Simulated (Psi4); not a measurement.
# triplet BBr2F at 3 levels

Wanted: a comparison of 3 runs (UB3LYP/cc-pVDZ, UM06-2X/cc-pVDZ, UM06-L/cc-pVDZ) of triplet BBr2F. 

The results are computed with Psi4 1.11.

11 further runs of the same task are left out: 9 that didn't finish, 2 set aside as unsound or not needed.

## 1. The molecule

The species is BBr2F (4 atoms), meant as a triplet with charge 0. As SMILES of the parent species, `FB(Br)Br`. The shape is that of a PBE0-D4/def2-TZVP optimisation. That shape belongs to the parent species and isn't relaxed for this state.

Bond lengths: F1–B2 1.307 Å, B2–Br3 1.901 Å, B2–Br4 1.901 Å. Angles: F1–B2–Br3 119.1°, F1–B2–Br4 119.1°, Br3–B2–Br4 121.7°.

## 2. The energy at UB3LYP/cc-pVDZ (run 1)

input.in reads:

```
memory 2200 MB

molecule {
  0 3
  F      1.316550     0.465960     0.364370
  B      0.123960     0.043770     0.034160
  Br    -0.483040    -1.629420     0.701450
  Br    -0.957470     1.119690    -1.099980
  symmetry c1
  no_reorient
  no_com
}

set basis cc-pVDZ
set reference uks
set puream true
set e_convergence 1e-09
set d_convergence 1e-08
set scf_type pk
set dft_radial_points 99
set dft_spherical_points 590
set maxiter 100

e_tot, wfn = energy('b3lyp', return_wfn=True)
oeprop(wfn, 'MAYER_INDICES', 'LOWDIN_CHARGES', 'MULLIKEN_CHARGES')
```

On the command line:

```sh
$ psi4 -i input.in -o input.out -n 1
```

input.out:

```text
[...]
  Running in c1 symmetry.
[...]
  Nuclear repulsion =  430.663016420337158
[...]
  Multiplicity = 3
[...]
  Nalpha       = 43
  Nbeta        = 41
[...]
    Number of basis functions: 82
[...]
   @UKS iter   1: -5272.69859299687050   -2.44392e+00   1.00392e-02 DIIS/ADIIS
[...]
   @UKS iter  14: -5272.92771023430669   -1.18234e-11   9.11084e-09 DIIS
[...]
   @S^2 Observed:                2.005411632E+00
[...]
    Orbital Energies [Eh]
    ---------------------
    Alpha Occupied:
       1A   -482.933097     2A   -482.933096     3A    -62.584155
       4A    -62.584155     5A    -56.401351     6A    -56.401350
       7A    -56.398892     8A    -56.398891     9A    -56.397233
      10A    -56.397232    11A    -24.680234    12A     -8.765104
      13A     -8.765074    14A     -6.807306    15A     -6.593111
      16A     -6.593106    17A     -6.587366    18A     -6.587365
      19A     -6.580201    20A     -6.580201    21A     -2.704255
      22A     -2.704253    23A     -2.703749    24A     -2.703738
      25A     -2.697882    26A     -2.697881    27A     -2.694023
      28A     -2.694021    29A     -2.693011    30A     -2.693007
      31A     -1.201109    32A     -0.847721    33A     -0.825509
      34A     -0.540849    35A     -0.470731    36A     -0.470165
[...]
  @UKS Final Energy: -5272.92771023430669
   => Energetics <=
    Nuclear Repulsion Energy =            430.6630164203371578
    One-Electron Energy =               -8193.1772822630809969
    Two-Electron Energy =                2648.2190108043255350
    DFT Exchange-Correlation Energy =    -158.6324551958879283
    Empirical Dispersion Energy =           0.0000000000000000
    VV10 Nonlocal Energy =                  0.0000000000000000
    Total Energy =                      -5272.9277102343057777
[...]
 Multipole Moments:
 ------------------------------------------------------------------------------------
     Multipole            Electronic (a.u.)      Nuclear  (a.u.)        Total (a.u.)
 ------------------------------------------------------------------------------------
 L = 1.  Multiply by 2.5417464519 to convert [e a0] to [Debye]
 Dipole X            :         71.0616021          -71.7134057           -0.6518037
 Dipole Y            :         25.1449467          -25.3753558           -0.2304091
 Dipole Z            :         19.6591671          -19.8391386           -0.1799714
 Magnitude           :                                                    0.7143711
[...]
  Mulliken Charges: (a.u.)
   Center  Symbol    Alpha    Beta     Spin     Total
       1     F     4.58382  4.49295  0.09088 -0.07677
       2     B     3.00855  2.17502  0.83353 -0.18357
       3    BR    17.70381 17.16602  0.53779  0.13017
       4    BR    17.70382 17.16602  0.53780  0.13017
   Total alpha = 43.00000, Total beta = 41.00000, Total charge = -0.00000
  Lowdin Charges: (a.u.)
   Center  Symbol    Alpha    Beta     Spin     Total
       1     F     4.48114  4.36232  0.11882  0.15655
       2     B     3.40585  2.65228  0.75356 -1.05813
[...]
```

Wall time 2 min (1 thread of Intel Xeon Platinum 8259CL at 2.50GHz (Skylake/Cascade Lake), shared host); peak memory 0.92 GiB.

## 3. The energy at UM06-2X/cc-pVDZ (run 2)

bbr2f.in reads:

```
memory 2.2 GB

molecule {
  0 3
  F      2.48791893     0.88053679     0.68855951
  B      0.23425045     0.08271331     0.06455304
  Br    -0.91281331    -3.07915754     1.32554839
  Br    -1.80935607     2.11590744    -2.07866094
  units bohr
  symmetry c1
}

set basis cc-pVDZ
set reference uks
set puream true
set e_convergence 1e-09
set d_convergence 1e-08
set scf_type pk
set dft_radial_points 99
set dft_spherical_points 590
set maxiter 100

E, wfn = energy('m06-2x', return_wfn=True)
oeprop(wfn, 'DIPOLE', 'MULLIKEN_CHARGES', 'MAYER_INDICES')
```

On the command line:

```sh
$ psi4 -n 1 bbr2f.in bbr2f.out
```

bbr2f.out:

```text
[...]
  Running in c1 symmetry.
[...]
  Nuclear repulsion =  430.663016925350576
[...]
  Multiplicity = 3
[...]
  Nalpha       = 43
  Nbeta        = 41
[...]
    Number of basis functions: 82
[...]
   @UKS iter   1: -5272.74594580615849   -2.78300e+00   8.76795e-03 ADIIS/DIIS
[...]
   @UKS iter  14: -5272.91177582811906   -1.09139e-11   9.25038e-09 DIIS
[...]
   @S^2 Observed:                2.008163729E+00
[...]
    Orbital Energies [Eh]
    ---------------------
    Alpha Occupied:
       1A   -485.463767     2A   -485.463759     3A    -63.454745
       4A    -63.454738     5A    -57.277383     6A    -57.277375
       7A    -57.274197     8A    -57.274190     9A    -57.273386
      10A    -57.273378    11A    -25.234048    12A     -9.104658
      13A     -9.104622    14A     -7.106746    15A     -6.928765
      16A     -6.928755    17A     -6.920924    18A     -6.920917
      19A     -6.915833    20A     -6.915825    21A     -2.955516
      22A     -2.955507    23A     -2.954795    24A     -2.954785
      25A     -2.949826    26A     -2.949818    27A     -2.944680
      28A     -2.944667    29A     -2.943960    30A     -2.943950
      31A     -1.339842    32A     -0.940916    33A     -0.915913
      34A     -0.630826    35A     -0.555954    36A     -0.546829
[...]
  @UKS Final Energy: -5272.91177582811906
   => Energetics <=
    Nuclear Repulsion Energy =            430.6630169253505755
    One-Electron Energy =               -8193.3047872038659989
    Two-Electron Energy =                2582.7120369963349731
    DFT Exchange-Correlation Energy =     -92.9820425459372188
    Empirical Dispersion Energy =           0.0000000000000000
    VV10 Nonlocal Energy =                  0.0000000000000000
    Total Energy =                      -5272.9117758281181523
[...]
 Multipole Moments:
 ------------------------------------------------------------------------------------
     Multipole            Electronic (a.u.)      Nuclear  (a.u.)        Total (a.u.)
 ------------------------------------------------------------------------------------
 L = 1.  Multiply by 2.5417464519 to convert [e a0] to [Debye]
 Dipole X            :         -2.7348934            2.0637667           -0.6711267
 Dipole Y            :         -0.9675235            0.7303475           -0.2371760
 Dipole Z            :         -0.7564277            0.5710683           -0.1853594
 Magnitude           :                                                    0.7355417
[...]
  Mulliken Charges: (a.u.)
   Center  Symbol    Alpha    Beta     Spin     Total
       1     F     4.57828  4.52235  0.05592 -0.10063
       2     B     3.02062  2.12328  0.89734 -0.14390
       3    BR    17.70055 17.17720  0.52334  0.12225
       4    BR    17.70056 17.17717  0.52339  0.12227
   Total alpha = 43.00000, Total beta = 41.00000, Total charge = -0.00000
  Mayer Bond Indices:
  Total Bond Index:
  Irrep: 1 Size: 4 x 4
[...]
```

Wall time 1.7 min (1 thread of Intel Xeon Platinum 8259CL at 2.50GHz (Skylake/Cascade Lake), shared host); peak memory 1.6 GiB.

## 4. A single-point energy at UM06-L/cc-pVDZ (run 3)

input.in reads:

```
memory 2200 mb

molecule mol {
  0 3
  F
  B 1 R2
  Br 2 R3 1 A3
  Br 2 R4 1 A4 3 D4

  R2 = 1.307499
  R3 = 1.900866
  A3 = 119.13251
  R4 = 1.900886
  A4 = 119.13227
  D4 = 179.97485
  symmetry c1
}

set {
  reference            uks
  puream               true
  e_convergence        1e-09
  d_convergence        1e-08
  scf_type             pk
  dft_radial_points    99
  dft_spherical_points 590
  maxiter              100
}

E = energy("m06-l/cc-pVDZ")
print_variables()
```

On the command line:

```sh
$ psi4 input.in input.out -n 1
```

input.out:

```text
[...]
  Running in c1 symmetry.
[...]
  Nuclear repulsion =  430.662989381578996
[...]
  Multiplicity = 3
[...]
  Nalpha       = 43
  Nbeta        = 41
[...]
    Number of basis functions: 82
[...]
   @UKS iter   1: -5272.40644246140619   -2.35369e+00   1.04070e-02 ADIIS/DIIS
[...]
   @UKS iter  15: -5272.66285485596927    0.00000e+00   4.76790e-09 DIIS
[...]
   @S^2 Observed:                2.008788231E+00
[...]
    Orbital Energies [Eh]
    ---------------------
    Alpha Occupied:
       1A   -482.234743     2A   -482.234743     3A    -62.489799
       4A    -62.489799     5A    -56.197215     6A    -56.197214
       7A    -56.195076     8A    -56.195075     9A    -56.193239
      10A    -56.193238    11A    -24.493073    12A     -8.776724
      13A     -8.776714    14A     -6.693429    15A     -6.547463
      16A     -6.547462    17A     -6.542869    18A     -6.542869
      19A     -6.534432    20A     -6.534432    21A     -2.618258
      22A     -2.618244    23A     -2.617887    24A     -2.617876
      25A     -2.611511    26A     -2.611507    27A     -2.607998
      28A     -2.607995    29A     -2.606892    30A     -2.606884
      31A     -1.185148    32A     -0.805694    33A     -0.782867
      34A     -0.505170    35A     -0.439825    36A     -0.434451
[...]
  @UKS Final Energy: -5272.66285485596927
   => Energetics <=
    Nuclear Repulsion Energy =            430.6629893815789956
    One-Electron Energy =               -8192.8895181466141366
    Two-Electron Energy =                2686.5662836942437934
    DFT Exchange-Correlation Energy =    -197.0026097851773841
    Empirical Dispersion Energy =           0.0000000000000000
    VV10 Nonlocal Energy =                  0.0000000000000000
    Total Energy =                      -5272.6628548559692717
[...]
 Multipole Moments:
 ------------------------------------------------------------------------------------
     Multipole            Electronic (a.u.)      Nuclear  (a.u.)        Total (a.u.)
 ------------------------------------------------------------------------------------
 L = 1.  Multiply by 2.5417464519 to convert [e a0] to [Debye]
 Dipole X            :          0.0009055           -0.0004002            0.0005052
 Dipole Y            :          0.0000119           -0.0000116            0.0000003
 Dipole Z            :          2.9427516           -2.2624454            0.6803062
 Magnitude           :                                                    0.6803064
[...]
```

It took 2.3 min on 1 thread of Intel Xeon Platinum 8259CL at 2.50GHz (Skylake/Cascade Lake), shared host; peak memory 1.6 GiB.

## 5. All runs side by side

| run | level | properties | energy (Eh) | dipole moment (D) | HOMO energy (eV) | ⟨S²⟩ | wall time |
| --- | --- | --- | --- | --- | --- | --- | --- |
| 1 | UB3LYP/cc-pVDZ | (mayer, lowdin, mulliken) | -5272.927710 | 1.82 | -2.54 | 2.005 | 2 min |
| 2 | UM06-2X/cc-pVDZ | (dipole, mulliken, mayer) | -5272.911776 | 1.87 | -3.72 | 2.008 | 1.7 min |
| 3 | UM06-L/cc-pVDZ | – | -5272.662855 | 1.73 | -1.76 | 2.009 | 2.3 min |

## 6. Summary of results

| quantity | value |
| --- | --- |
| run 3: total energy | -5272.66285 Eh |
| run 3: dipole moment | 1.73 D |
| run 3: HOMO energy (highest over α and β) | -1.76 eV |
| run 3: ⟨S²⟩ | 2.009 |

**Reading.** The dipole moment (its size) runs from 1.73 D (UM06-L/cc-pVDZ) to 1.87 D (UM06-2X/cc-pVDZ). Totals of different functionals can't be ranked against each other. All runs together took 6 min, the longest 2.3 min.
